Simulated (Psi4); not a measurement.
**CH4As (SMILES C[AsH]), step by step**

Aim: a geometry optimisation (doublet CH4As, UPBEh-3c/def2-mSVP), then a single-point energy (singlet CH4As+, PBEh-3c/def2-mSVP), then a structure relaxation (singlet CH4As+, PBEh-3c/def2-mSVP), then the energy (doublet CH4As, UPBEh-3c/def2-mSVP) of CH4As. 

The calculation is run with Psi4 1.11.

### Step 1. The system as given

The species is CH4As (6 atoms), meant as a doublet with charge 0. As SMILES, `C[AsH]`. The coordinates come from a PBE0-D4/def2-TZVP relaxation. The run starts from this shape.

Bond lengths: C1–As2 1.967 Å, C1–H3 1.091 Å, C1–H4 1.090 Å, C1–H5 1.091 Å, As2–H6 1.530 Å. Angles: C1–As2–H6 94.2°, As2–C1–H3 110.3°, As2–C1–H4 109.1°, As2–C1–H5 110.4°, H3–C1–H4 109.2°, H3–C1–H5 108.6°, H4–C1–H5 109.2°.

### Step 2. A geometry optimisation at UPBEh-3c/def2-mSVP (density fitting) (run 1)

Input file input.dat:

```
memory 1.6 GB

molecule m {
  0 2
  C      0.04214089    -0.68672647    -0.81125943
  As     0.60357852     0.22922378     2.74728384
  H     -1.95416579    -0.49983256    -1.29351753
  H      0.62965674    -2.63805767    -1.10511184
  H      1.13685924     0.54518599    -2.05073079
  H     -0.37832317     2.92926447     2.42603040
  units bohr
}

set globals {
  reference uks
}

optimize('pbeh-3c')
print_variables()
```

Run with:

```sh
$ psi4 -i input.dat -o output.dat -n 1
```

output.dat:

```text
Psi4 1.11 release

gradient() will perform analytic gradient computation.

   => Loading Basis Set <=

    Name: DEF2-MSVP
    Role: ORBITAL
    Keyword: BASIS

   => PBEH3C: Empirical Dispersion <=

        s6 =       1.000000
        s8 =       0.000000
        a1 =       0.486000
        a2 =       4.500000

         ---------------------------------------------------------
                                   SCF
                              UKS Reference
                        1 Threads,   1525 MiB Core
         ---------------------------------------------------------

  ==> Geometry <==

    Molecular point group: c1
    Full point group: C1

    Geometry (in Bohr), charge = 0, multiplicity = 2:

       Center              X                  Y                   Z               Mass
    ------------   -----------------  -----------------  -----------------  -----------------
         C           -0.454339780123    -0.788672508400    -2.944854090522    12.000000000000
         AS           0.107097849877     0.127277741600     0.613689179478    74.921594570000
         H           -2.450646460123    -0.601778598400    -3.427112190522     1.007825032230
         H            0.133176069877    -2.740003708400    -3.238706500522     1.007825032230
         H            0.640378569877     0.443239951600    -4.184325450522     1.007825032230
         H           -0.874803840123     2.827318431600     0.292435739478     1.007825032230

  Running in c1 symmetry.

  Rotational constants: A =      3.07099  B =      0.31042  C =      0.29769 [cm^-1]
  Rotational constants: A =  92065.88711  B =   9306.21244  C =   8924.47933 [MHz]
  Nuclear repulsion =   96.581979166840000

  Charge       = 0
  Multiplicity = 2
  Electrons    = 43
  Nalpha       = 22
  Nbeta        = 21

  ==> Algorithm <==

  SCF Algorithm Type is DF.
  DIIS enabled.
  MOM disabled.
  Fractional occupation disabled.
  Guess Type is SAD.
  Energy threshold   = 1.00e-08
  Density threshold  = 1.00e-08
  Integral threshold = 1.00e-12

  ==> Primary Basis <==

  Basis Set: DEF2-MSVP
    Blend: DEF2-MSVP
    Number of shells: 27
    Number of basis functions: 55
    Number of Cartesian functions: 59
    Spherical Harmonics?: true
    Max angular momentum: 2

  ==> DFT Potential <==

   => LibXC <=

    Version 7.1.2

   => Composite Functional: PBEH3C <=

    PBE Hybrid based 3C composite method with a small basis set, gCP and D3(BJ)

    Deriv               =              1
    GGA                 =           TRUE
    Meta                =          FALSE

    Exchange Hybrid     =           TRUE
    MP2 Hybrid          =          FALSE

   => Exchange Functionals <=

    0.5800     XC_GGA_X_PBE

   => Exact (HF) Exchange <=

    0.4200               HF

   => Correlation Functionals <=

    1.0000     XC_GGA_C_PBE

   => LibXC Density Thresholds  <==

    XC_GGA_C_PBE:  1.00E-12
    XC_GGA_X_PBE:  1.00E-15

   => Molecular Quadrature <=

    Radial Scheme          =       TREUTLER
    Pruning Scheme         =           NONE
    Nuclear Scheme         =       TREUTLER

    Blocking Scheme        =         OCTREE
    BS radius alpha        =              1
    Pruning alpha          =              1
    Radial Points          =             75
    Spherical Points       =            302
    Total Points           =         129828
    Total Blocks           =           1034
    Max Points             =            256
    Max Functions          =             55
    Weights Tolerance      =       1.00E-15

   => Loading Basis Set <=

    Name: (DEF2-MSVP AUX)
    Role: JKFIT
    Keyword: DF_BASIS_SCF

  ==> Integral Setup <==

  DFHelper Memory: AOs need 0.011 GiB; user supplied 0.953 GiB.
  SCF_SUBTYPE=INCORE selected. In-core MEM_DF algorithm will be used.
  Using in-core AOs.

  ==> MemDFJK: Density-Fitted J/K Matrices <==

    J tasked:                   Yes
    K tasked:                   Yes
    wK tasked:                   No
    Memory [MiB]:               976
    Algorithm:                 Core
    Schwarz Cutoff:           1E-12
    Mask sparsity (%):       0.9256
    Fitting Condition:        1E-10

   => Auxiliary Basis Set <=

  Basis Set: (DEF2-MSVP AUX)
    Blend: DEF2-UNIVERSAL-JKFIT
    Number of shells: 109
    Number of basis functions: 413
    Number of Cartesian functions: 540
    Spherical Harmonics?: true
    Max angular momentum: 5

  Cached 100.0% of DFT collocation blocks in 0.164 [GiB].

  Minimum eigenvalue in the overlap matrix is 1.7009708186E-02.
  Reciprocal condition number of the overlap matrix is 3.8270293160E-03.
    Using symmetric orthogonalization.

  ==> Pre-Iterations <==

  SCF Guess: Superposition of Atomic Densities via on-the-fly atomic UHF (no occupation information).

   -------------------------
    Irrep   Nso     Nmo
   -------------------------
     A         55      55
   -------------------------
    Total      55      55
   -------------------------

  ==> Iterations <==

                           Total Energy        Delta E     RMS |[F,P]|

[... 1 line left out ...]
   @DF-UKS iter   1: -2274.24383126960947   -2.75205e+00   3.88050e-02 ADIIS/DIIS
[... 5 lines left out ...]
   @DF-UKS iter   7: -2275.20968689297115   -1.30695e-06   5.50304e-06 DIIS
[... 5 lines left out ...]
  Energy and wave function converged.
[... 55 lines left out ...]
    Final Occupation by Irrep:
[... 14 lines left out ...]
    Empirical Dispersion Energy =           0.0079793953481996
[... 102 lines left out ...]
    Weights Tolerance      =       1.00E-15
[... 199 lines left out ...]
                           Total Energy        Delta E     RMS |[F,P]|
[... 6 lines left out ...]
   @DF-UKS iter   5: -2275.20986943535127   -1.80654e-07   1.82556e-06 DIIS
[... 5 lines left out ...]
  Energy and wave function converged.
[... 14 lines left out ...]
    Final Occupation by Irrep:
[... 14 lines left out ...]
    Empirical Dispersion Energy =           0.0076632624212822
[... 71 lines left out ...]
    Weights Tolerance      =       1.00E-15
[... 151 lines left out ...]
                           Total Energy        Delta E     RMS |[F,P]|
[... 6 lines left out ...]
   @DF-UKS iter   5: -2275.20954276745124   -1.39696e-05   2.24961e-05 DIIS
[... 5 lines left out ...]
   @DF-UKS iter  11: -2275.20954627827950   -2.36469e-11   1.34515e-08 DIIS
[... 13 lines left out ...]
   @S   Expected:                5.000000000E-01
[... 15 lines left out ...]
    Two-Electron Energy =                1040.6929911963104587
[... 28 lines left out ...]
 Dipole Y            :          0.5518679           -0.4962625            0.0556054
[... 103 lines left out ...]
	  Convergence Criteria     1.00e-06 *    3.00e-04 *             o    1.20e-03 *             o
[... 97 lines left out ...]
   @DF-UKS iter   3: -2275.20976853477896   -5.73792e-05   3.97942e-05 DIIS
[... 5 lines left out ...]
   @DF-UKS iter   9: -2275.20977960062055   -1.61890e-10   5.76618e-08 DIIS
[... 13 lines left out ...]
   @S^2 Observed:                7.549389495E-01
[... 15 lines left out ...]
    One-Electron Energy =               -3359.9735567359957713
[... 28 lines left out ...]
 Dipole X            :          1.2412548           -1.3324432           -0.0911884
[... 102 lines left out ...]
	   Step    Total Energy     Delta E     Max Force     RMS Force      Max Disp      RMS Disp
[... 98 lines left out ...]
   @DF-UKS iter   2: -2275.20980075475973   -2.32464e-04   7.58730e-05 DIIS
[... 5 lines left out ...]
   @DF-UKS iter   8: -2275.20987802723766   -7.83439e-09   2.32325e-07 DIIS
[... 13 lines left out ...]
   @S^2 Expected:                7.500000000E-01
[... 15 lines left out ...]
    Nuclear Repulsion Energy =             96.3519626327923504
[... 5 lines left out ...]
    Total Energy =                      -2275.2098780274736782
[... 121 lines left out ...]
	Measures of convergence in internal coordinates in au.
[... 102 lines left out ...]
   @DF-UKS iter   1: -2275.20987505795028   -2.32623e-05   1.86489e-05 DIIS
[... 5 lines left out ...]
   @DF-UKS iter   7: -2275.20987914803618   -5.12500e-10   1.50258e-07 DIIS
[... 13 lines left out ...]
   @S^2 Observed:                7.549369659E-01
[... 15 lines left out ...]
    One-Electron Energy =               -3360.1584510668008079
[... 28 lines left out ...]
 Dipole X            :          1.6409994           -1.7582540           -0.1172546
[... 102 lines left out ...]
	   Step    Total Energy     Delta E     Max Force     RMS Force      Max Disp      RMS Disp
[... 98 lines left out ...]
   @DF-UKS iter   2: -2275.20987918949913   -1.02464e-07   1.58407e-06 DIIS
[... 5 lines left out ...]
   @DF-UKS iter   8: -2275.20987922259383   -5.91172e-12   4.38636e-09 DIIS
[... 13 lines left out ...]
   @S   Observed:                5.000000000E-01
[... 56 lines left out ...]
    DFT Exchange-Correlation Energy =     -52.1761904216717411
[... 28 lines left out ...]
 Dipole Z            :          7.6231802           -8.0376377           -0.4144576
[... 26 lines left out ...]
  Nuclear repulsion =   96.375031364216554

   => Molecular Quadrature <=

    Radial Scheme          =       TREUTLER
    Pruning Scheme         =           NONE
    Nuclear Scheme         =       TREUTLER

    Blocking Scheme        =         OCTREE
    BS radius alpha        =              1
    Pruning alpha          =              1
    Radial Points          =             75
    Spherical Points       =            302
    Total Points           =         129854
    Total Blocks           =           1038
    Max Points             =            256
    Max Functions          =             55
    Weights Tolerance      =       1.00E-15

  -Total Gradient:
     Atom            X                  Y                   Z
    ------   -----------------  -----------------  -----------------
       1        0.000003201461    -0.000006907827     0.000001849461
       2       -0.000004551014     0.000003504626    -0.000000378757
       3       -0.000000732173     0.000000041278     0.000005524024
       4        0.000000489829    -0.000002687199    -0.000009623452
       5        0.000001381088     0.000000586591     0.000001960910
       6        0.000000551758     0.000010101943     0.000008394226

	total time  =          3 seconds =       0.05 minutes

    			-----------------------------------------

    			 OPTKING 3.0: for geometry optimizations

    			        with contributions from

    			-----------------------------------------

	                            ===> Fragment 1 <==

	 Z (Atomic Numbers)          Masses                          Geom
	       6.000000            12.000000         -0.45481014 -0.80250743 -2.95178358
	      33.000000            74.921595          0.10732043  0.13081897  0.61619231
	       1.000000             1.007825         -2.44445115 -0.62861969 -3.46126387
	       1.000000             1.007825          0.12550748 -2.75098183 -3.26945735
	       1.000000             1.007825          0.62950970  0.41021831 -4.21748143
	       1.000000             1.007825         -0.87340769  2.79963467  0.28692021

	 - Coordinate -           - BOHR/RAD -       - ANG/DEG -
	 R(1,2)           =         3.730622           1.974160
	 R(1,3)           =         2.061184           1.090731
	 R(1,4)           =         2.057726           1.088902
[... 11 lines of this table left out ...]
	 D(5,1,2,6)       =         1.047563          60.020929

	        --- Internal Coordinate Step in ANG or DEG, aJ/ANG or AJ/DEG ---
	-------------------------------------------------------------------------------
	           Coordinate      Previous         Force          Change          New
	           ----------      --------        ------          ------        ------
	               R(1,2)       1.97416       -0.00006       -0.00002       1.97414
	               R(1,3)       1.09073        0.00000       -0.00000       1.09073
	               R(1,4)       1.08890       -0.00004       -0.00001       1.08890
[... 11 lines of this table left out ...]
	           D(5,1,2,6)      60.02093        0.00000        0.05086      60.07179
	-------------------------------------------------------------------------------

	                                 ==> Convergence Check <==

	Measures of convergence in internal coordinates in au.

	Criteria marked as inactive (o), active & met (*), and active & unmet ( ).

	----------------------------------------------------------------------------------------------
	   Step    Total Energy     Delta E     Max Force     RMS Force      Max Disp      RMS Disp
	----------------------------------------------------------------------------------------------
	  Convergence Criteria     1.00e-06 *    3.00e-04 *             o    1.20e-03 *             o
	----------------------------------------------------------------------------------------------
	     7   -2275.20987922   -7.45e-08 *    2.37e-05 *    8.51e-06 o    8.88e-04 *    3.91e-04 o  ~
	----------------------------------------------------------------------------------------------

Next Geometry in Ang
	Fragment 1 (Ang)

	    C  -0.2406248076  -0.4246170615  -1.5620141255
	   As   0.0571942451   0.0693167060   0.3259857861
	    H  -1.2934908722  -0.3323482545  -1.8315588083
	    H   0.0661993667  -1.4557973385  -1.7300018404
	    H   0.3332888310   0.2169167386  -2.2319015284
	    H  -0.4626477938   1.4812599244   0.1518411432

    Final optimized geometry and variables:
    Molecular point group: c1
    Full point group: C1

    Geometry (in Bohr), charge = 0, multiplicity = 2:

    C           -0.454810141268    -0.802507434007    -2.951783576540
    AS           0.107320428865     0.130818972722     0.616192307374
    H           -2.444451150153    -0.628619693762    -3.461263868429
    H            0.125507484039    -2.750981831750    -3.269457346760
    H            0.629509704598     0.410218311426    -4.217481431771
    H           -0.873407685288     2.799634673606     0.286920213859

  Variable Map:
  ----------------------------------------------------------------------------
  "CURRENT ENERGY"                      =>   -2275.209879222594
  "CURRENT REFERENCE ENERGY"            =>   -2275.209879222594
  "DD SOLVATION ENERGY"                 =>       0.000000000000
  "DFT FUNCTIONAL TOTAL ENERGY"         =>   -2275.217583342272
  "DFT TOTAL ENERGY"                    =>   -2275.209879222594
  "DFT VV10 ENERGY"                     =>       0.000000000000
  "DFT XC ENERGY"                       =>     -52.176190421672
  "DISPERSION CORRECTION ENERGY"        =>      -0.001614323122
  "GRID ELECTRONS ALPHA"                =>      22.000003489625
  "GRID ELECTRONS BETA"                 =>      20.999998062562
  "GRID ELECTRONS TOTAL"                =>      43.000001552186
  "NUCLEAR REPULSION ENERGY"            =>      96.375031364217
  "ONE-ELECTRON ENERGY"                 =>   -3360.156128206516
  "OPTIMIZATION ITERATIONS"             =>       7.000000000000
  "PBEH3C DISPERSION CORRECTION ENERGY" =>      -0.001614323122
  "PCM POLARIZATION ENERGY"             =>       0.000000000000
  "PE ENERGY"                           =>       0.000000000000
  "SCF ITERATION ENERGY"                =>   -2275.209879222594
  "SCF ITERATIONS"                      =>       8.000000000000
  "SCF TOTAL ENERGY"                    =>   -2275.209879222594
  "TWO-ELECTRON ENERGY"                 =>    1040.739703921699
  "XC GRID RADIAL POINTS"               =>      75.000000000000
  "XC GRID SPHERICAL POINTS"            =>     302.000000000000
  "XC GRID TOTAL POINTS"                =>  129854.000000000000

  Array Variable Map:
  ----------------------------------------------------------------------------
  "-D GRADIENT"                         =>       0.000043951975 ... -0.000582706332 6 by 3
  "CURRENT DIPOLE"                      =>      -0.116820620772 ... -0.414457592320 1 by 3
  "CURRENT GRADIENT"                    =>       0.000003201461 ... 0.000008394226 6 by 3
  "DFT TOTAL GRADIENT"                  =>       0.000003201461 ... 0.000008394226 6 by 3
  "DISPERSION CORRECTION GRADIENT"      =>       0.000000055622 ... 0.000034818333 6 by 3
  "PBEH3C DISPERSION CORRECTION GRADIENT" =>       0.000000055622 ... 0.000034818333 6 by 3
  "SCF DIPOLE"                          =>      -0.116820620772 ... -0.414457592320 1 by 3
  "SCF TOTAL ENERGIES"                  =>   -2275.209869500782 ... -2275.209879222594 1 by 9
  "SCF TOTAL GRADIENT"                  =>       0.000003201461 ... 0.000008394226 6 by 3

    Psi4 run time: 0:01:38.37

[set-up sections that repeat, and orbital energies of the middle runs, are left out above]
```

Standard output:

```text
Optimizer: Optimization complete!
```

Run time: 1.7 min. Hardware: 1 thread of AMD EPYC, shared host; peak memory 0.43 GiB.

Steps, from the record of the run:

```
step  energy from the first frame kept (eV)  largest force (eV/Å)
   0                                 0.0000                0.3417
   1                                -0.0050                0.0925
   2                                 0.0038                0.1203
   3                                -0.0025                0.0665
   4                                -0.0052                0.0223
   5                                -0.0052                0.0034
   6                                -0.0052                0.0007
```

After the run. Bond lengths: C1–As2 1.974 Å, C1–H3 1.091 Å, C1–H4 1.089 Å, C1–H5 1.091 Å, As2–H6 1.515 Å. Angles: C1–As2–H6 94.1°, As2–C1–H3 111.1°, As2–C1–H4 110.0°, As2–C1–H5 111.2°, H3–C1–H4 108.3°, H3–C1–H5 107.8°, H4–C1–H5 108.3°.

### Step 3. The singlet cation: a single-point energy at PBEh-3c/def2-mSVP (density fitting) (run 2)

Input file ch4as.xyz:

```xyz
6
CH4As
C      0.022051    -0.370721    -0.432967
As     0.319518     0.123174     1.455125
H     -1.030822    -0.278704    -0.702572
H      0.329142    -1.401809    -0.601073
H      0.595848     0.271026    -1.102745
H     -0.199461     1.535450     1.280881
```

Input file ch4as.py:

```python
import psi4

psi4.set_memory(1600000000)
psi4.set_num_threads(1)
psi4.set_output_file('output.dat', False)

with open('ch4as.xyz') as f:
    atoms = ''.join(f.readlines()[2:])
geom = psi4.geometry('1 1\n' + atoms + 'symmetry c1')

e_tot = psi4.energy('pbeh-3c')
print('E =', round(e_tot, 9))
```

Run with:

```sh
$ python ch4as.py
```

output.dat (excerpt; [...] marks lines left out):

```text
[...]
  Running in c1 symmetry.
[...]
  Nuclear repulsion =   96.375019877739049
[...]
  Multiplicity = 1
[...]
  Nalpha       = 21
  Nbeta        = 21
[...]
    Number of basis functions: 55
[...]
   @DF-RKS iter   1: -2274.11684043536388   -2.62334e+00   3.71345e-02 ADIIS/DIIS
[...]
   @DF-RKS iter   8: -2274.88263098760535   -9.67157e-09   3.19328e-07 DIIS
[...]
    Orbital Energies [Eh]
    ---------------------
    Doubly Occupied:
       1A   -427.751874     2A    -54.799515     3A    -48.980912
       4A    -48.976615     5A    -48.975654     6A    -10.677251
       7A     -7.607650     8A     -5.620913     9A     -5.606529
      10A     -5.602644    11A     -2.110865    12A     -2.107052
      13A     -2.103757    14A     -2.092989    15A     -2.090981
      16A     -1.047090    17A     -0.904879    18A     -0.706271
      19A     -0.696196    20A     -0.643962    21A     -0.587671
[...]
  @DF-RKS Final Energy: -2274.88263098760535
   => Energetics <=
    Nuclear Repulsion Energy =             96.3750198777390494
    One-Electron Energy =               -3347.1552318249646305
    Two-Electron Energy =                1027.8751049073034665
    DFT Exchange-Correlation Energy =     -51.9852280626320109
    Empirical Dispersion Energy =           0.0077041149493351
    VV10 Nonlocal Energy =                  0.0000000000000000
    Total Energy =                      -2274.8826309876048981
[...]
 Multipole Moments:
 ------------------------------------------------------------------------------------
     Multipole            Electronic (a.u.)      Nuclear  (a.u.)        Total (a.u.)
 ------------------------------------------------------------------------------------
 L = 1.  Multiply by 2.5417464519 to convert [e a0] to [Debye]
 Dipole X            :          1.5575583           -1.7501300           -0.1925717
 Dipole Y            :          0.8384508           -0.6677673            0.1706835
 Dipole Z            :          7.4884992           -8.0376396           -0.5491404
 Magnitude           :                                                    0.6064421
[...]
```

On the terminal:

```text
E = -2274.882630988
```

It took 12 s on 1 thread of AMD EPYC, shared host; peak memory 0.4 GiB.

[end of part 1 of 2]
